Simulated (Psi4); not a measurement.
# GeHCl3 (SMILES [Cl][GeH]([Cl])[Cl]): B3LYP/cc-pVDZ

What is the vertical ionisation energy of GeHCl3 at B3LYP/cc-pVDZ? 

Program for the calculation: Psi4 1.11.

4 further runs of the same task are left out: 4 set aside as unsound or not needed. Runs told in other sessions of the task aren't counted.

## Step 1: The system as given

The species is GeHCl3 (5 atoms), meant as a singlet with charge 0. SMILES: `[Cl][GeH]([Cl])[Cl]`. Geometry: relaxed at PBE0-D4/def2-TZVP.

Bond lengths: Cl1–Ge2 2.126 Å, Ge2–Cl3 2.126 Å, Ge2–Cl4 2.126 Å, Ge2–H5 1.525 Å. Angles: Cl1–Ge2–Cl3 108.5°, Cl1–Ge2–Cl4 108.5°, Cl3–Ge2–Cl4 108.5°, Cl1–Ge2–H5 110.4°, Cl3–Ge2–H5 110.5°, Cl4–Ge2–H5 110.5°.

## Step 2: The energy at B3LYP/cc-pVDZ

job.inp

```
memory 1600 MB

molecule {
  0 1
  Cl    -1.177700    -0.012800     1.700700
  Ge     0.102400     0.090600     0.006200
  Cl     1.117900    -1.767600    -0.185300
  Cl    -1.095100     0.385600    -1.725800
  H      1.102600     1.230700     0.163000
  symmetry c1
}

set reference rks
set puream true
set scf_type pk
set dft_radial_points 150
set dft_spherical_points 974

energy("b3lyp/cc-pVDZ")
```

Command:

```console
$ psi4 job.inp job.out -n 1
```

job.out:

```text
[...]
  Running in c1 symmetry.
[...]
  Nuclear repulsion =  559.185580250140447
[...]
  Multiplicity = 1
[...]
  Nalpha       = 42
  Nbeta        = 42
[...]
    Number of basis functions: 86
[...]
   @RKS iter   1: -3457.80193419086390   -2.78989e+00   1.28880e-02 ADIIS/DIIS
[...]
   @RKS iter   8: -3458.39373959188788   -6.77301e-09   3.30234e-07 DIIS
[...]
    Orbital Energies [Eh]
    ---------------------
    Doubly Occupied:
       1A   -398.875938     2A   -101.556188     3A   -101.556185
       4A   -101.556183     5A    -49.915995     6A    -44.438166
       7A    -44.438165     8A    -44.437092     9A     -9.476055
      10A     -9.475999    11A     -9.475997    12A     -7.236752
      13A     -7.236750    14A     -7.236748    15A     -7.229499
      16A     -7.229497    17A     -7.229496    18A     -7.229416
      19A     -7.229413    20A     -7.229413    21A     -6.335257
      22A     -4.507193    23A     -4.507193    24A     -4.503128
      25A     -1.326852    26A     -1.326851    27A     -1.322605
      28A     -1.321618    29A     -1.321617    30A     -0.869065
      31A     -0.831997    32A     -0.831996    33A     -0.574924
      34A     -0.430903    35A     -0.425131    36A     -0.425130
[...]
  @RKS Final Energy: -3458.39373959188788
   => Energetics <=
    Nuclear Repulsion Energy =            559.1855802501404469
    One-Electron Energy =               -5915.2994219165666436
    Two-Electron Energy =                2029.9675161488626145
    DFT Exchange-Correlation Energy =    -132.2474140743241264
    Empirical Dispersion Energy =           0.0000000000000000
    VV10 Nonlocal Energy =                  0.0000000000000000
    Total Energy =                      -3458.3937395918878792
[...]
 Multipole Moments:
 ------------------------------------------------------------------------------------
     Multipole            Electronic (a.u.)      Nuclear  (a.u.)        Total (a.u.)
 ------------------------------------------------------------------------------------
 L = 1.  Multiply by 2.5417464519 to convert [e a0] to [Debye]
 Dipole X            :          1.2337421           -0.8405712            0.3931709
 Dipole Y            :          1.4063157           -0.9581349            0.4481808
 Dipole Z            :          0.1930723           -0.1315090            0.0615633
 Magnitude           :                                                    0.5993659
[...]
```

Wall time 76 s (1 thread of Intel Xeon at 2.60GHz (Ice Lake), shared host); peak memory 1.1 GiB.

## Step 3: The doublet cation at the same level

input.dat

```
memory 1600 mb

molecule {
  1 2
  Cl    -1.177700    -0.012800     1.700700
  Ge     0.102400     0.090600     0.006200
  Cl     1.117900    -1.767600    -0.185300
  Cl    -1.095100     0.385600    -1.725800
  H      1.102600     1.230700     0.163000
  symmetry c1
}

set {
  basis cc-pVDZ
  reference uks
  puream true
  scf_type pk
  dft_radial_points 150
  dft_spherical_points 974
  maxiter 100
}

result, w = energy('b3lyp', return_wfn=True)
```

Command:

```console
$ psi4 -i input.dat -o output.dat -n 1
```

output.dat:

```text
[...]
  Running in c1 symmetry.
[...]
  Nuclear repulsion =  559.185580250140447
[...]
  Multiplicity = 2
[...]
  Nalpha       = 42
  Nbeta        = 41
[...]
    Number of basis functions: 86
[...]
   @UKS iter   1: -3457.41032165325214   -2.39828e+00   1.28316e-02 DIIS/ADIIS
[...]
   @UKS iter  10: -3457.98006422014168   -3.02155e-07   6.12138e-07 DIIS
[...]
   @S^2 Observed:                7.541554064E-01
[...]
    Orbital Energies [Eh]
    ---------------------
    Alpha Occupied:
       1A   -399.086287     2A   -101.804178     3A   -101.804160
       4A   -101.804130     5A    -50.126874     6A    -44.649043
       7A    -44.649043     8A    -44.647693     9A     -9.722290
      10A     -9.722238    11A     -9.722212    12A     -7.482287
      13A     -7.482272    14A     -7.482244    15A     -7.480935
      16A     -7.480920    17A     -7.480894    18A     -7.473239
      19A     -7.473224    20A     -7.473197    21A     -6.546837
      22A     -4.719123    23A     -4.719122    24A     -4.713793
      25A     -1.539239    26A     -1.539238    27A     -1.533514
      28A     -1.533022    29A     -1.533022    30A     -1.105590
      31A     -1.071243    32A     -1.071227    33A     -0.791226
      34A     -0.651651    35A     -0.651646    36A     -0.639780
[...]
  @UKS Final Energy: -3457.98006422014168
   => Energetics <=
    Nuclear Repulsion Energy =            559.1855802501404469
    One-Electron Energy =               -5896.1711380719989393
    Two-Electron Energy =                2010.9587082841680967
    DFT Exchange-Correlation Energy =    -131.9532146824514882
    Empirical Dispersion Energy =           0.0000000000000000
    VV10 Nonlocal Energy =                  0.0000000000000000
    Total Energy =                      -3457.9800642201416849
  UHF NO Occupations:
  HONO-2 :   40  A 1.9991677
  HONO-1 :   41  A 1.9991676
[...]
 Multipole Moments:
 ------------------------------------------------------------------------------------
     Multipole            Electronic (a.u.)      Nuclear  (a.u.)        Total (a.u.)
 ------------------------------------------------------------------------------------
 L = 1.  Multiply by 2.5417464519 to convert [e a0] to [Debye]
 Dipole X            :          1.0494637           -0.8405712            0.2088925
 Dipole Y            :          1.1971073           -0.9581349            0.2389724
 Dipole Z            :          0.1638917           -0.1315090            0.0323827
 Magnitude           :                                                    0.3190494
[...]
```

Wall time 95 s (1 thread of Intel Xeon at 2.60GHz (Ice Lake), shared host); peak memory 1.1 GiB.

## Step 4: What came out

Level: B3LYP/cc-pVDZ.

```
                                          quantity           value
                      singlet GeHCl3: total energy  -3458.39374 Eh
                     singlet GeHCl3: dipole moment          1.52 D
                       singlet GeHCl3: HOMO energy        -8.96 eV
                       singlet GeHCl3: LUMO energy        -1.63 eV
                     singlet GeHCl3: HOMO–LUMO gap         7.33 eV
                      doublet cation: total energy  -3457.98006 Eh
doublet cation: HOMO energy (highest over α and β)       -14.95 eV
 doublet cation: LUMO energy (lowest over α and β)       -13.55 eV
                              doublet cation: ⟨S²⟩           0.754
vertical ionisation energy (to the doublet cation)       11.257 eV
```

Removing an electron at fixed nuclei costs 11.26 eV (1086 kJ/mol). The negative HOMO energy of the first species, 8.96 eV, lies 2.30 eV below that difference.
